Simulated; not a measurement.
# Ba2NiWO6: the cost of one run

Computed with an electronic-structure code (DFT PBE+U (U_eff = 6.2 eV on Ni 3d), scalar-relativistic, plane waves, PAW, unless a step's input says otherwise).

## (1) The structure to begin with

The structure is cubic, space group Fm-3m (No. 225). The conventional cell has a = 8.162 Å, b = 8.162 Å, c = 8.162 Å, α = 90.00°, β = 90.00°, γ = 90.00°. Ba (site symmetry -43m) has 12 O at 2.89 Å as nearest neighbours. Around Ni (site symmetry m-3m) lie 6 O at 2.14 Å. W (site symmetry m-3m) is surrounded by 6 O at 1.94 Å. Around O (site symmetry 4mm) lie 1 W at 1.94 Å and 1 Ni at 2.14 Å.

As a file:

```
CELL_PARAMETERS angstrom
0.00000 4.08102 4.08102
4.08102 0.00000 4.08102
4.08102 4.08102 0.00000
ATOMIC_POSITIONS crystal
Ba 0.25000 0.25000 0.25000
Ba 0.75000 0.75000 0.75000
Ni 0.50000 0.50000 0.50000
W 0.00000 0.00000 0.00000
O 0.76217 0.23783 0.23783
O 0.23783 0.76217 0.23783
O 0.23783 0.76217 0.76217
O 0.76217 0.23783 0.76217
O 0.23783 0.23783 0.76217
O 0.76217 0.76217 0.23783
```

An earlier run at PBE+U (U_eff = 6.2 eV on Ni 3d) left this cell at 13.594 Å³/atom and 0.01 GPa (4×4×4 mesh).

## (2) Coarse mesh, to find the state of the open shells

Contents of input.yaml:

```yaml
crystal:
  lattice:
    - [0.0, 4.0810156123, -4.0810156123]
    - [0.0, 4.0810156123, 4.0810156123]
    - [8.1620312246, 0.0, 0.0]
  atoms:
    - { symbol: Ba, position: [0.0, 0.5, 0.25] }
    - { symbol: Ba, position: [0.0, 1.5, 0.75] }
    - { symbol: Ni, position: [0.0, 1.0, 0.5], spin: 2.0 }
    - { symbol: W, position: [0.0, 0.0, 0.0] }
    - { symbol: O, position: [0.0, 1.0, 0.2378310437] }
    - { symbol: O, position: [-0.2621689563, 0.7378310437, 0.5] }
    - { symbol: O, position: [0.0, 1.0, 0.7621689563] }
    - { symbol: O, position: [0.2621689563, 1.2621689563, 0.5] }
    - { symbol: O, position: [0.2621689563, 0.7378310437, 0.5] }
    - { symbol: O, position: [-0.2621689563, 1.2621689563, 0.5] }
    - { symbol: Ba, position: [0.5, 1.0, 0.75] }
    - { symbol: Ba, position: [0.5, 2.0, 1.25] }
    - { symbol: Ni, position: [0.5, 1.5, 1.0], spin: -2.0 }
    - { symbol: W, position: [0.5, 0.5, 0.5] }
    - { symbol: O, position: [0.5, 1.5, 0.7378310437] }
    - { symbol: O, position: [0.2378310437, 1.2378310437, 1.0] }
    - { symbol: O, position: [0.5, 1.5, 1.2621689563] }
    - { symbol: O, position: [0.7621689563, 1.7621689563, 1.0] }
    - { symbol: O, position: [0.7621689563, 1.2378310437, 1.0] }
    - { symbol: O, position: [0.2378310437, 1.7621689563, 1.0] }
basis:
  ecutwfc: 420
  ecutrho_ratio: 4
kpoints:
  mp_grid: { grid: [3, 3, 2] }
hamiltonian:
  xc: pbe
  hubbard: { sites: [{ species: Ni, l: d, u_eff: 6.2 }] }
scf:
  occupations: { method: gaussian, width: 0.05 }
output:
  forces: true
  stress: true
  eigenvalues: true
  populations: true
  hubbard: { sites: [{ species: Ni, l: d }] }
magnetization:
  spin_polarized: true
```

Command:

```
$ dft run input.yaml --threads 8 --pin off --max-ram 22528MiB --backend cpu --events-out ev --progress --plain --runs-dir out
```

What time and memory should one allow on 8 threads of Intel Xeon at 2.70GHz, shared host?

About 33 s, with a peak of 2.3 GiB.
